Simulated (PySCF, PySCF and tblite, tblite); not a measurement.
**C5H9F2N: a path driven as pyramidal inversion, and NMR exchange**

Aim: the barrier and rate of pyramidal inversion in C5H9F2N (`FC(F)[C@H]1CCNC1`), and what it does to NMR lines.

Computed with tblite 0.8.0 (tight binding) and PySCF 2.14.0 (DFT, with response routines of our own); each step states its level. Atoms count from 0 throughout.

## 1. The molecule as given

17 atoms, charge 0, multiplicity 1; geometry from: force field or distance geometry start.

Bonds of the start (Å): C1–C3 1.51, C1–F2 1.35, C1–H8 1.11, C3–C4 1.52, C3–C7 1.52, C3–H9 1.08, C4–C5 1.52, C4–H10 1.09, C4–H11 1.10, C5–H12 1.09, C5–H13 1.09, C5–N6 1.47, C7–H15 1.10, C7–H16 1.09, F0–C1 1.36, N6–C7 1.47, N6–H14 1.02.

## 2. GFN2-xTB relaxation, start minimum

What the job is given:

```
{"job": {"xc": "GFN2-xTB", "basis": "xTB", "kind": "relax"}, "charge": 0, "multiplicity": 1}
F      2.646700     1.102400     0.377300
C      1.971000    -0.008400    -0.021700
F      2.564600    -0.422700    -1.166700
C      0.524400     0.330300    -0.274400
C     -0.311600    -0.866900    -0.713600
C     -1.702400    -0.602600    -0.148000
N     -1.606400     0.639100     0.637300
C     -0.182600     0.792600     0.990200
H      2.123700    -0.792900     0.746000
H      0.464200     1.108300    -1.026200
H      0.081600    -1.810100    -0.327000
H     -0.333300    -0.942500    -1.811700
H     -2.453700    -0.499600    -0.925500
H     -2.002400    -1.431500     0.498200
H     -1.885700     1.427000     0.046000
H      0.045200     0.161200     1.865400
H      0.049800     1.828600     1.244300
```

On the command line:

```console
$ OMP_NUM_THREADS=1 python ens_run.py task.json out
```

This one command runs the whole study; its stages follow in the order run.

Standard output:

```text
step      E/eV     max force
  0    -753.41750    1.094
  1    -753.44997    0.420
  2    -753.46111    0.235
  3    -753.46955    0.202
  4    -753.47549    0.216
  5    -753.47946    0.171
  6    -753.48307    0.211
  7    -753.48597    0.152
  8    -753.48749    0.074
  9    -753.48820    0.065
 10    -753.48877    0.073
 11    -753.48947    0.082
 12    -753.49013    0.057
 13    -753.49056    0.047
 14    -753.49081    0.047
 15    -753.49101    0.041
 16    -753.49121    0.034
 17    -753.49140    0.042
 18    -753.49162    0.043
 19    -753.49192    0.056
 20    -753.49233    0.064
 21    -753.49284    0.060
 22    -753.49343    0.055
 23    -753.49410    0.067
 24    -753.49483    0.066
 25    -753.49560    0.065
 26    -753.49636    0.074
 27    -753.49717    0.092
 28    -753.49816    0.107
 29    -753.49938    0.100
 30    -753.50067    0.095
 31    -753.50197    0.094
 32    -753.50360    0.103
 33    -753.50599    0.156
 34    -753.50929    0.161
 35    -753.51256    0.115
 36    -753.51379    0.168
 37    -753.51382    0.209
 38    -753.51681    0.102
 39    -753.51797    0.073
 40    -753.51969    0.069
 41    -753.52034    0.062
 42    -753.52086    0.056
 43    -753.52122    0.049
 44    -753.52165    0.041
 45    -753.52219    0.049
 46    -753.52270    0.054
 47    -753.52316    0.053
 48    -753.52368    0.052
 49    -753.52426    0.051
 50    -753.52490    0.072
 51    -753.52569    0.080
 52    -753.52676    0.083
 53    -753.52818    0.096
 54    -753.52924    0.152
 55    -753.53068    0.078
 56    -753.53150    0.063
 57    -753.53261    0.060
 58    -753.53303    0.065
 59    -753.53377    0.056
 60    -753.53434    0.048
 61    -753.53476    0.050
 62    -753.53510    0.035
 63    -753.53529    0.044
 64    -753.53548    0.034
 65    -753.53564    0.025
 66    -753.53583    0.029
 67    -753.53595    0.030
 68    -753.53607    0.028
 69    -753.53616    0.022
 70    -753.53625    0.023
 71    -753.53632    0.020
 72    -753.53637    0.018
 73    -753.53640    0.010
 74    -753.53642    0.008
 75    -753.53644    0.011
 76    -753.53645    0.014
 77    -753.53647    0.011
 78    -753.53647    0.006
 79    -753.53648    0.007
 80    -753.53649    0.008
 81    -753.53650    0.009
 82    -753.53651    0.007
 83    -753.53652    0.005
 84    -753.53652    0.004
 85    -753.53653    0.004
 86    -753.53653    0.004
 87    -753.53653    0.004
 88    -753.53653    0.003
 89    -753.53653    0.002
```

The energy fell by 0.119 eV, and the atoms moved 0.50 Å (root mean square).

## 3. Relaxed scan, inversion

What the job is given:

```
{"job": {"xc": "GFN2-xTB", "basis": "xTB", "coordinate": [["t", [14, 5, 7, 6], 0.3333333333333333], ["t", [5, 7, 14, 6], 0.3333333333333333], ["t", [7, 14, 5, 6], 0.3333333333333333]], "kind": "drive"}, "charge": 0, "multiplicity": 1}
F      2.648357     0.706582     0.759396
C      1.863938    -0.218728     0.151388
F      2.601221    -0.712243    -0.876114
C      0.575283     0.407876    -0.352283
C     -0.359439    -0.644366    -0.975474
C     -1.518812    -0.738878     0.035670
N     -1.627089     0.577325     0.640431
C     -0.251739     1.002492     0.823422
H      1.700320    -1.039431     0.867409
H      0.848349     1.181321    -1.073815
H      0.140522    -1.599334    -1.125076
H     -0.728425    -0.298634    -1.941015
H     -2.460347    -1.039224    -0.420406
H     -1.270347    -1.450193     0.828694
H     -2.097819     1.206655    -0.003694
H      0.106962     0.584140     1.769531
H     -0.177934     2.086670     0.882027
```

Standard output:

```text
point  coordinate     E/eV
  0     29.900     -753.47887
  1     20.500     -753.35521
  2     10.200     -753.25674
  3     -0.300     -753.23932
  4    -10.400     -753.29028
  5    -20.200     -753.37965
  6    -29.100     -753.45817
  7    -36.800     -753.46443
```

The highest point is number 3, 5.5 kcal/mol above the first.

## 4. Nudged elastic band, leg 1

The job, as its differences from that of step 3:

```diff
@@ -1,2 +1,2 @@
-{"job": {"xc": "GFN2-xTB", "basis": "xTB", "coordinate": [["t", [14, 5, 7, 6], 0.3333333333333333], ["t", [5, 7, 14, 6], 0.3333333333333333], ["t", [7, 14, 5, 6], 0.3333333333333333]], "kind": "drive"}, "charge": 0, "multiplicity": 1}
+{"job": {"xc": "GFN2-xTB", "basis": "xTB", "kind": "neb"}, "charge": 0, "multiplicity": 1}
 F      2.648357     0.706582     0.759396
```

Standard output:

```text
image   E - E0 / eV
  0       0.0000
  1       0.0231
  2       0.0969
  3       0.3028
  4       0.1041
  5       0.0619
  6       0.0601
```

The highest point is number 3, 7.0 kcal/mol above the first.

## 5. Saddle search, leg 1

What the job is given:

```
{"job": {"xc": "GFN2-xTB", "basis": "xTB", "kind": "saddle"}, "charge": 0, "multiplicity": 1}
F      2.658881     0.700992     0.773089
C      1.868933    -0.233827     0.186306
F      2.620477    -0.782996    -0.801913
C      0.605483     0.395980    -0.377426
C     -0.321352    -0.663846    -1.002205
C     -1.534902    -0.728152    -0.057403
N     -1.553854     0.562706     0.552282
C     -0.231333     1.065228     0.742464
H      1.673986    -1.020318     0.931840
H      0.918352     1.129899    -1.123023
H      0.176084    -1.627502    -1.096023
H     -0.632987    -0.344286    -1.995111
H     -2.462878    -0.934238    -0.592236
H     -1.384132    -1.524226     0.693333
H     -2.380670     1.078997     0.761587
H      0.179547     0.771143     1.725433
H     -0.199634     2.154446     0.679005
```

Standard output:

```text
step      E/eV     max force
  0    -753.23377   0.0452
  1    -753.23972   0.0651
  2    -753.24537   0.0757
  3    -753.25177   0.1082
  4    -753.25851   0.0866
  5    -753.26221   0.3008
  6    -753.26146   0.0433
  7    -753.26563   0.0535
  8    -753.27002   0.0645
  9    -753.27435   0.0748
 10    -753.27853   0.0815
 11    -753.28234   0.0498
 12    -753.28725   0.1129
 13    -753.28448   0.0290
 14    -753.28726   0.0435
 15    -753.28984   0.0557
 16    -753.29228   0.0381
 17    -753.29528   0.0769
 18    -753.29359   0.0257
 19    -753.29526   0.0323
 20    -753.29678   0.0378
 21    -753.29819   0.0273
 22    -753.29987   0.0488
 23    -753.30125   0.0652
 24    -753.30232   0.0691
 25    -753.30306   0.0670
 26    -753.30351   0.0329
 27    -753.30354   0.0037
lowest wavenumbers (cm-1): -572.6 66.9 98.4 135.5 203.4 308.6
```

Point group C1; 1 imaginary mode, 573i cm⁻¹, carried by H14, N6. It was not shown to link both ends.

## 6. Saddle search, leg 1

What the job is given:

```
{"job": {"xc": "GFN2-xTB", "basis": "xTB", "kind": "saddle"}, "charge": 0, "multiplicity": 1}
F      2.651613     0.688987     0.789771
C      1.856703    -0.245194     0.208281
F      2.614198    -0.820751    -0.760135
C      0.610175     0.396415    -0.382022
C     -0.320312    -0.656121    -1.014397
C     -1.534727    -0.734701    -0.075688
N     -1.531344     0.532033     0.584269
C     -0.224583     1.092692     0.717932
H      1.639991    -1.015091     0.964861
H      0.947246     1.116508    -1.130503
H      0.180605    -1.617538    -1.120119
H     -0.633954    -0.324566    -2.002749
H     -2.467606    -0.886985    -0.623766
H     -1.416834    -1.575298     0.632281
H     -2.353096     0.981356     0.925529
H      0.226143     0.890868     1.708126
H     -0.244216     2.177386     0.578328
```

Standard output:

```text
step      E/eV     max force
  0    -753.23932   0.1909
  1    -753.24403   0.2282
  2    -753.26159   0.4284
  3    -753.26026   0.3280
  4    -753.28150   0.3936
  5    -753.31437   0.5352
  6    -753.30739   0.4467
  7    -753.29313   0.3957
  8    -753.27905   0.3497
  9    -753.25886   0.3311
 10    -753.25870   0.3327
 11    -753.26517   0.1448
 12    -753.27658   0.3866
 13    -753.26995   0.0733
 14    -753.27517   0.0517
 15    -753.28136   0.0892
 16    -753.28678   0.0791
 17    -753.29203   0.2011
 18    -753.28930   0.0394
 19    -753.29240   0.0658
 20    -753.29515   0.0880
 21    -753.29763   0.0564
 22    -753.30022   0.1221
 23    -753.29887   0.0292
 24    -753.30033   0.0425
 25    -753.30152   0.0535
 26    -753.30247   0.0348
 27    -753.30323   0.0754
 28    -753.30289   0.0172
 29    -753.30328   0.0256
 30    -753.30349   0.0322
 31    -753.30355   0.0044
lowest wavenumbers (cm-1): -572.7 66.9 98.6 135.0 203.4 308.6
```

Point group C1; 1 imaginary mode, 573i cm⁻¹, carried by H14, N6. It was not shown to link both ends.

## 7. Shieldings, start: PBE0/pcSseg-1

What the job is given:

```
{"job": {"kind": "nmr", "xc": "PBE0", "basis": "pcSseg-1", "pop": false}, "charge": 0, "multiplicity": 1}
F      2.648357     0.706582     0.759396
C      1.863938    -0.218728     0.151388
F      2.601221    -0.712243    -0.876114
C      0.575283     0.407876    -0.352283
C     -0.359439    -0.644366    -0.975474
C     -1.518812    -0.738878     0.035670
N     -1.627089     0.577325     0.640431
C     -0.251739     1.002492     0.823422
H      1.700320    -1.039431     0.867409
H      0.848349     1.181321    -1.073815
H      0.140522    -1.599334    -1.125076
H     -0.728425    -0.298634    -1.941015
H     -2.460347    -1.039224    -0.420406
H     -1.270347    -1.450193     0.828694
H     -2.097819     1.206655    -0.003694
H      0.106962     0.584140     1.769531
H     -0.177934     2.086670     0.882027
```

Standard output:

```text
coarse grid: 14248 points
cycle   1  E = -449.7027766591  dE =  1.073e+00  |g| = 7.037e-01  |ddm| = 3.559e+00
cycle   2  E = -449.6413997887  dE =  6.138e-02  |g| = 9.702e-01  |ddm| = 1.042e+00
cycle   3  E = -449.7903321809  dE = -1.489e-01  |g| = 6.346e-02  |ddm| = 6.027e-01
cycle   4  E = -449.7909580070  dE = -6.258e-04  |g| = 3.036e-02  |ddm| = 7.117e-02
cycle   5  E = -449.7911605972  dE = -2.026e-04  |g| = 7.289e-03  |ddm| = 3.196e-02
cycle   6  E = -449.7911720496  dE = -1.145e-05  |g| = 1.011e-03  |ddm| = 7.258e-03
cycle   7  E = -449.7911722434  dE = -1.938e-07  |g| = 2.927e-04  |ddm| = 1.295e-03
final grid: 138592 points
cycle   8  E = -449.8515841614  dE = -5.755e-05  |g| = 9.153e-03  |ddm| = 3.195e-02
cycle   9  E = -449.8515724653  dE =  1.170e-05  |g| = 1.221e-02  |ddm| = 1.729e-02
cycle  10  E = -449.8516036461  dE = -3.118e-05  |g| = 9.684e-04  |ddm| = 9.553e-03
cycle  11  E = -449.8516037934  dE = -1.474e-07  |g| = 2.832e-04  |ddm| = 8.845e-04
cycle  12  E = -449.8516038049  dE = -1.144e-08  |g| = 7.520e-05  |ddm| = 2.164e-04
cycle  13  E = -449.8516038060  dE = -1.126e-09  |g| = 2.024e-05  |ddm| = 7.586e-05
cycle  14  E = -449.8516038061  dE = -7.799e-11  |g| = 4.001e-06  |ddm| = 2.104e-05
converged SCF energy = -449.8516038061

GIAO shielding tensors (ppm)
atom      isotropic    diamagn.    paramagn.     s11        s22        s33       span
  0 F      309.310     471.563    -162.254    212.797    342.185    372.947    160.150
  1 C       60.512     242.506    -181.995     40.279     69.530     71.726     31.448
  2 F      300.563     471.804    -171.241    198.262    338.365    365.062    166.800
  3 C      138.943     251.903    -112.960    107.655    146.620    162.554     54.899
  4 C      154.321     248.857     -94.536    124.615    163.100    175.249     50.633
  5 C      134.767     246.415    -111.648     95.601    139.388    169.312     73.711
  6 N      203.581     320.253    -116.671    163.735    216.443    230.566     66.830
  7 C      133.456     245.620    -112.164     91.768    137.477    171.123     79.354
  8 H       26.002      29.232      -3.230     24.475     25.579     27.953      3.478
  9 H       29.297      32.057      -2.760     26.624     27.254     34.014      7.390
 10 H       30.000      31.016      -1.016     24.968     29.131     35.901     10.933
 11 H       30.121      31.281      -1.160     24.662     28.344     37.358     12.697
 12 H       28.614      29.174      -0.559     23.637     26.706     35.500     11.863
 13 H       29.199      29.856      -0.657     23.916     27.674     36.008     12.092
 14 H       31.013      32.820      -1.806     22.961     28.931     41.149     18.188
 15 H       29.071      30.091      -1.019     22.722     29.590     34.902     12.180
 16 H       28.308      29.950      -1.642     23.186     27.637     34.102     10.916
```

It took 22 s on 1 thread of Arm Neoverse V1, shared host; peak memory 0.83 GiB.

In short: HOMO -6.87 eV, LUMO 0.97 eV; dipole 2.03 D.

(Continued in part 2 of 2.)
